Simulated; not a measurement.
# C3H4AlF (SMILES C#[C][Al]([CH3])[F]): BHLYP/cc-pVDZ

What is the electronic atomisation energy of C3H4AlF at BHLYP/cc-pVDZ? 

The calculation is run with an electronic-structure code.

60 further runs of the same task are left out: 60 set aside as unsound or not needed.

## 1. The structure to begin with

C3H4AlF: 9 atoms, total charge 0, spin state singlet. SMILES: `C#[C][Al]([CH3])[F]`. Geometry: relaxed at PBE0-D4/def2-TZVP.

Bond lengths: C1–C2 1.210 Å, C2–Al3 1.900 Å, Al3–C4 1.931 Å, Al3–F5 1.650 Å, C1–H6 1.067 Å, C4–H7 1.094 Å, C4–H8 1.094 Å, C4–H9 1.092 Å. Some angles: C1–C2–Al3 177.8°, C2–Al3–C4 124.6°, C2–Al3–F5 116.1°, C4–Al3–F5 119.2°, C2–C1–H6 179.6°, Al3–C4–H7 110.8°, Al3–C4–H8 110.9°, Al3–C4–H9 112.0°, H7–C4–H8 106.6°, H7–C4–H9 108.1°.

## 2. A single-point energy at BHLYP/cc-pVDZ

The input, input.yaml:

```yaml
basis:
  gaussian:
    orbitals: cc-pVDZ
crystal:
  periodic: [false, false, false]
  atoms:
    - symbol: C
      position_ang: [0.214800, 2.769900, 0.344200]
    - symbol: C
      position_ang: [0.305500, 1.631300, -0.055000]
    - symbol: Al
      position_ang: [0.406600, -0.178300, -0.626600]
    - symbol: C
      position_ang: [-0.438400, -1.662200, 0.274100]
    - symbol: F
      position_ang: [1.286200, -0.460300, -1.993400]
    - symbol: H
      position_ang: [0.139200, 3.776200, 0.690400]
    - symbol: H
      position_ang: [-1.159600, -2.156900, -0.383600]
    - symbol: H
      position_ang: [0.298900, -2.419800, 0.555700]
    - symbol: H
      position_ang: [-0.964600, -1.346100, 1.177300]
hamiltonian:
  xc: {name: BHLYP}
accuracy: high
output:
  orbitals: {seedname: orbitals}
```

Launch:

```console
dft run input.yaml --threads 1 --pin off --max-ram 3480MiB --events-out events.jsonl --progress --plain --runs-dir runs
```

Log:

```text
Warning: RAYON_NUM_THREADS=1 ignored (pool sized by the plan → 1); use --threads N
Functional definition: BHLYP
  name "BHLYP"
  parameter a = 0.5
  exchange = (1 - a)*b88_x + a*exact_x
  correlation = lyp_c
2085 factors; integrals over basis functions are off by at most 7.7e-9 eV
mean field evaluation 1: about -12481.1163 eV, gradient 5.4e1 eV
mean field evaluation 2: about -12482.7190 eV, gradient 5.0e1 eV
mean field evaluation 4: about -12487.5063 eV, gradient 1.4e0 eV
mean field evaluation 8: about -12487.8721 eV, gradient 2.9e-1 eV
mean field evaluation 16: about -12487.8724 eV, gradient 2.8e-4 eV
mean field -12487.87239636 eV, -458.9208459823 hartree, gradient 3.6e-8 eV, S^2 0.000000; 0 other end points of the search recorded, 0 dependent functions left out
reference -12487.87242589 eV, -458.9208470677 hartree; 22, 22 occupied and 72, 72 virtual orbitals, 2085 factors
Total energy: -12487.87242589 eV, -458.9208470677 hartree
```

It took 5.1 s on 1 thread of AMD EPYC 9R45 (Zen 5), shared host; peak memory 0.33 GiB.

## 3. The Al atom at the same level

The input, in.yaml:

```yaml
crystal:
  periodic: [false, false, false]
  atoms:
    - {symbol: Al, position_ang: [0.000000, 0.000000, 0.000000]}
basis:
  gaussian:
    orbitals: cc-pVDZ
magnetization:
  spin_polarized: true
  initial_magnetization: 1
hamiltonian:
  xc: {name: BHLYP}
accuracy: high
```

Run the same way, it converges to -242.36684 Eh (log not shown).

## 4. The C atom

The input, job.yaml:

```yaml
crystal:
  periodic: [false, false, false]
  atoms:
    - {symbol: C, position_ang: [0.000000, 0.000000, 0.000000]}
basis:
  gaussian:
    orbitals: cc-pVDZ
magnetization:
  spin_polarized: true
  initial_magnetization: 2
accuracy: high
hamiltonian:
  xc: {name: BHLYP}
```

Run the same way, it converges to -37.84127 Eh (log not shown).

## 5. The F atom at the same level

The input, run.yaml:

```yaml
crystal:
  periodic: [false, false, false]
  atoms:
    - {symbol: F, position_ang: [0.000000, 0.000000, 0.000000]}
basis:
  gaussian:
    orbitals: cc-pVDZ
magnetization:
  spin_polarized: true
  initial_magnetization: 1
hamiltonian:
  xc: {name: BHLYP}
accuracy: high
```

Run the same way, it converges to -99.70476 Eh (log not shown).

## 6. The H atom at the same level

The input, run.yaml:

```yaml
crystal:
  periodic: [false, false, false]
  atoms:
    - {symbol: H, position_ang: [0.000000, 0.000000, 0.000000]}
basis:
  gaussian: {orbitals: cc-pVDZ}
magnetization: {spin_polarized: true, initial_magnetization: 1}
hamiltonian: {xc: {name: BHLYP}}
accuracy: high
```

Run the same way, it converges to -0.49784 Eh (log not shown).

## 7. Summary of results

At BHLYP/cc-pVDZ:

```
                     quantity          value
       molecule: total energy  -458.92085 Eh
        molecule: HOMO energy       -9.23 eV
        molecule: LUMO energy       -0.26 eV
      molecule: HOMO–LUMO gap        8.97 eV
        Al atom: total energy  -242.36684 Eh
                Al atom: ⟨S²⟩          0.756
         C atom: total energy   -37.84127 Eh
                 C atom: ⟨S²⟩          2.003
         F atom: total energy   -99.70476 Eh
                 F atom: ⟨S²⟩          0.751
         H atom: total energy    -0.49784 Eh
                 H atom: ⟨S²⟩          0.750
electronic atomisation energy      36.302 eV
```

**Reading.** Taking the molecule apart into free atoms costs 36.30 eV (3503 kJ/mol), before zero-point energy and without spin-orbit coupling.
